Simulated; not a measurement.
# Si63O defect cell: levels of theory, part 2 of 2

The task, for Si63O defect cell: compare levels of theory; the runs are relaxing the atoms and single point.

DFT PBE, scalar-relativistic, plane waves, PAW, and further levels as typed in the inputs. Earlier steps stand in the parts before.

## (3) Single point: LDA

It takes the final geometry of step 2.

File input.yaml:

```yaml
crystal:
  lattice:
    - [10.862, 0.0, 0.0]
    - [0.0, 10.862, 0.0]
    - [0.0, 0.0, 10.862]
  atoms:
    - { symbol: O, position: [0.0934217004, 6.03968e-05, 0.0001333197] }
    - { symbol: Si, position: [0.0034360088, 0.2357288666, 0.2358119582] }
    - { symbol: Si, position: [0.254217438, -0.0028572127, 0.2519102937] }
    - { symbol: Si, position: [0.2542211115, 0.2518241114, -0.0027667851] }
    - { symbol: Si, position: [0.1381927766, 0.1068245874, 0.1069106713] }
    - { symbol: Si, position: [0.1224548618, 0.3693192144, 0.3694121295] }
    - { symbol: Si, position: [0.3735223213, 0.1261590924, 0.3781457476] }
    - { symbol: Si, position: [0.373528664, 0.3780534252, 0.1262521429] }
    - { symbol: Si, position: [-0.00073935, 4.39997e-05, 0.5001276956] }
    - { symbol: Si, position: [-0.005967021, 0.2366181607, 0.763555668] }
    - { symbol: Si, position: [0.2542137204, 0.0029469213, 0.748355232] }
    - { symbol: Si, position: [0.2461557163, 0.2501649818, 0.5016029854] }
    - { symbol: Si, position: [0.1220166785, 0.1246666699, 0.6281640251] }
    - { symbol: Si, position: [0.1220166936, 0.372007262, 0.8755109028] }
    - { symbol: Si, position: [0.3798305636, 0.1280283302, 0.8721491883] }
    - { symbol: Si, position: [0.3730507782, 0.3758367801, 0.6243421296] }
    - { symbol: Si, position: [-0.0007388956, 0.5000432831, 0.0001327573] }
    - { symbol: Si, position: [-0.0059719294, 0.7634516997, 0.2367227057] }
    - { symbol: Si, position: [0.2461573512, 0.5015139097, 0.2502546398] }
    - { symbol: Si, position: [0.2542136934, 0.748268008, 0.0030391785] }
    - { symbol: Si, position: [0.1220174399, 0.6280758183, 0.1247611155] }
    - { symbol: Si, position: [0.1220172098, 0.8754179506, 0.3720950248] }
    - { symbol: Si, position: [0.3730536922, 0.6242521207, 0.3759251159] }
    - { symbol: Si, position: [0.3798313395, 0.8720594892, 0.1281196296] }
    - { symbol: Si, position: [0.0002588034, 0.5000458935, 0.5001314696] }
    - { symbol: Si, position: [0.0034372961, 0.7643783568, 0.7644523954] }
    - { symbol: Si, position: [0.2461582758, 0.4985733806, 0.7500138477] }
    - { symbol: Si, position: [0.2461610864, 0.7499241101, 0.4986595084] }
    - { symbol: Si, position: [0.1224551716, 0.6307677102, 0.6308611973] }
    - { symbol: Si, position: [0.1381930201, 0.8932795097, 0.893374524] }
    - { symbol: Si, position: [0.3735228581, 0.6220343378, 0.8740239397] }
    - { symbol: Si, position: [0.3735260698, 0.8739289407, 0.6221291579] }
    - { symbol: Si, position: [0.4993039636, 4.39856e-05, 0.0001341266] }
    - { symbol: Si, position: [0.4961422375, 0.2529828137, 0.2530794887] }
    - { symbol: Si, position: [0.7466101275, 0.0021026454, 0.2483589793] }
    - { symbol: Si, position: [0.746608622, 0.2482682209, 0.0021988618] }
    - { symbol: Si, position: [0.6188821594, 0.1278827102, 0.1279758891] }
    - { symbol: Si, position: [0.6258071928, 0.3757177658, 0.3758061495] }
    - { symbol: Si, position: [0.8760948468, 0.1239613145, 0.3717070709] }
    - { symbol: Si, position: [0.8760942883, 0.3716213813, 0.1240504055] }
    - { symbol: Si, position: [0.5010333935, 4.07755e-05, 0.5001370984] }
    - { symbol: Si, position: [0.5029425694, 0.2529546489, 0.7472229849] }
    - { symbol: Si, position: [0.7466109685, -0.0020182964, 0.7519080122] }
    - { symbol: Si, position: [0.7529150141, 0.25000622, 0.4986464177] }
    - { symbol: Si, position: [0.6269474875, 0.1261570526, 0.623886367] }
    - { symbol: Si, position: [0.6269458693, 0.3762926314, 0.8740235271] }
    - { symbol: Si, position: [0.8668308664, 0.1047559839, 0.8954322254] }
    - { symbol: Si, position: [0.8765669205, 0.3704858964, 0.6296932709] }
    - { symbol: Si, position: [0.5010353946, 0.5000447232, 0.00013288] }
    - { symbol: Si, position: [0.5029455756, 0.7471344687, 0.2530434504] }
    - { symbol: Si, position: [0.7529163299, 0.4985577131, 0.2500973013] }
    - { symbol: Si, position: [0.7466169381, 0.7518226601, -0.0019223644] }
    - { symbol: Si, position: [0.6269504218, 0.6237958278, 0.1262445599] }
    - { symbol: Si, position: [0.6269453902, 0.873933715, 0.3763872021] }
    - { symbol: Si, position: [0.8765673514, 0.629598333, 0.3705832737] }
    - { symbol: Si, position: [0.866851946, 0.8953371991, 0.1048633454] }
    - { symbol: Si, position: [0.4996749533, 0.5000429304, 0.5001340038] }
    - { symbol: Si, position: [0.4961426912, 0.747098927, 0.747196806] }
    - { symbol: Si, position: [0.7529139807, 0.5015320634, 0.7501723003] }
    - { symbol: Si, position: [0.7529149538, 0.750080465, 0.5016208465] }
    - { symbol: Si, position: [0.6258054772, 0.6243714721, 0.6244609896] }
    - { symbol: Si, position: [0.6188855639, 0.8722035588, 0.8722956636] }
    - { symbol: Si, position: [0.876095809, 0.6284685244, 0.8762197798] }
    - { symbol: Si, position: [0.876095973, 0.8761303605, 0.6285547478] }
  symmetry: { detect: false }
scf:
  occupations: { method: fixed }
output:
  forces: true
  stress: false
  eigenvalues: true
  efg: {}
kpoints:
  mp_grid: { grid: [2, 2, 2], shift: [0.5, 0.5, 0.5] }
hamiltonian:
  xc: lda
```

The run is started by

```console
$ dft run input.yaml --threads 8 --pin off --max-ram 24576MiB --backend cpu --events-out ev --progress --plain --runs-dir out
```

The log of the run (excerpt; [...] marks lines left out):

```text
Warning: RAYON_NUM_THREADS=8 ignored (pool sized by the plan → 8); use --threads N
[...]
Pseudopotentials: kind: paw
Pseudopotential: O, paw, valence charge 6, recommended cutoff 420 eV (normal), O.paw
Pseudopotential: Si, paw, valence charge 4, recommended cutoff 420 eV (normal), Si.paw
Functional definition: SPW92
[...]
Crystal: 64 atoms, lattice volume = 1281.532 Å³
Basis set: ecut = 420 eV, 25173 PW (Γ)
Bands: 193, of which v1, the nominal top of the filled ones, is band 129 counted from 1 (128 counted from 0)
Symmetry: 1 space group operations
k-points: 4 of 8 (time reversal used)
[...]
SCF iter   1: F=—  HF=-38897.983457 eV  |F-HF|=—  |Δ(HF+E_count)|=         —  Δρ=4.77e-3  dr2=3.30e-1  ethr=1.77e-3  ⟨swp⟩=5.0  Hψ=2854  notcnv=0  defer=240
[...]
            electrostatic potential = -1358.607075 V   contact ρ = none
[...]
            electrostatic potential = -1358.665546 V   contact ρ = none
[...]
            electrostatic potential = -1358.592202 V   contact ρ = none
[...]
            electrostatic potential = -1358.592164 V   contact ρ = none
[...]
            electrostatic potential = -1358.414544 V   contact ρ = none
[...]
            electrostatic potential = -1358.063831 V   contact ρ = none
[...]
            electrostatic potential = -1358.626958 V   contact ρ = none
[...]
            electrostatic potential = -1358.658858 V   contact ρ = none
[...]
            electrostatic potential = -1358.607143 V   contact ρ = none
[...]
            electrostatic potential = -1358.607038 V   contact ρ = none
[...]
            electrostatic potential = -1358.594640 V   contact ρ = none
[...]
            electrostatic potential = -1358.719213 V   contact ρ = none
[...]
            electrostatic potential = -1358.637655 V   contact ρ = none
[...]
            electrostatic potential = -1358.637691 V   contact ρ = none
--- Band table (eV) ---
[...]
```

It took 8.8 s on 8 threads of Intel Xeon 6975P-C (Granite Rapids), shared host; peak memory 4.2 GiB.

## (4) Single point: HSE06

It takes the final geometry of step 2.

input.yaml, as its differences from that of step 3:

```diff
@@ -81,2 +81,2 @@
 hamiltonian:
-  xc: lda
+  xc: hse06
```

The run is started by

```console
$ dft run input.yaml --threads 8 --pin off --max-ram 24576MiB --backend cpu --events-out ev --progress --plain --runs-dir out
```

The log of the run (excerpt; [...] marks lines left out):

```text
Warning: a hybrid functional in a run whose symmetry group does not fold −k onto k at every point of the mesh: there the points k and −k of kpoints.mp_grid are solved apart, and the exchange loop can end, converged, in a state whose levels at the two differ, below the state that time [...]
Warning: RAYON_NUM_THREADS=8 ignored (pool sized by the plan → 8); use --threads N
[...]
[... 3 set-up lines as earlier in the session ...]
Functional definition: HSE06
[...]
davidson cushion auto → on  (no smearing: the cushion is to keep the highest requested band from converging to the state above it; pin scf.eigensolver.cushion to override)
Crystal: 64 atoms, lattice volume = 1281.532 Å³
Basis set: ecut = 420 eV, 25173 PW (Γ), exchange–correlation on 150×150×150 points (8 copies of the dense FFT grid, shifted against one another)
[...]
            electrostatic potential = -1358.077193 V   contact ρ = none
[...]
            electrostatic potential = -1358.006042 V   contact ρ = none
[...]
            electrostatic potential = -1358.068277 V   contact ρ = none
[...]
            electrostatic potential = -1357.995753 V   contact ρ = none
[...]
            electrostatic potential = -1357.995609 V   contact ρ = none
[...]
            electrostatic potential = -1357.790164 V   contact ρ = none
[...]
            electrostatic potential = -1357.339747 V   contact ρ = none
[...]
            electrostatic potential = -1358.034537 V   contact ρ = none
[...]
            electrostatic potential = -1358.063767 V   contact ρ = none
[...]
            electrostatic potential = -1358.005952 V   contact ρ = none
[...]
            electrostatic potential = -1358.005917 V   contact ρ = none
[...]
            electrostatic potential = -1358.001471 V   contact ρ = none
[...]
            electrostatic potential = -1358.129159 V   contact ρ = none
[...]
            electrostatic potential = -1358.032625 V   contact ρ = none
[...]
            electrostatic potential = -1358.032513 V   contact ρ = none
--- Band table (eV; the first three rows and the last of 8) ---
[...]
```

Wall time 17 min (8 threads of Intel Xeon 6975P-C (Granite Rapids), shared host); peak memory 18 GiB.

## (5) Summary of results

What follows sums up all 2 parts.

| step | level | energy (eV) | gap on the mesh (eV) | time |
| --- | --- | --- | --- | --- |
| 2 | PBE | -40621.307 | 0.53 | 2.1 min |
| 3 | LDA | -38897.909 | 0.47 | 8.8 s |
| 4 | HSE06 | -40651.219 | 1.00 | 17 min |

Totals of different systems or levels have different zeros; only balanced differences at one level mean anything.

The gap on the mesh runs from 0.47 eV with LDA to 1.00 eV with HSE06.
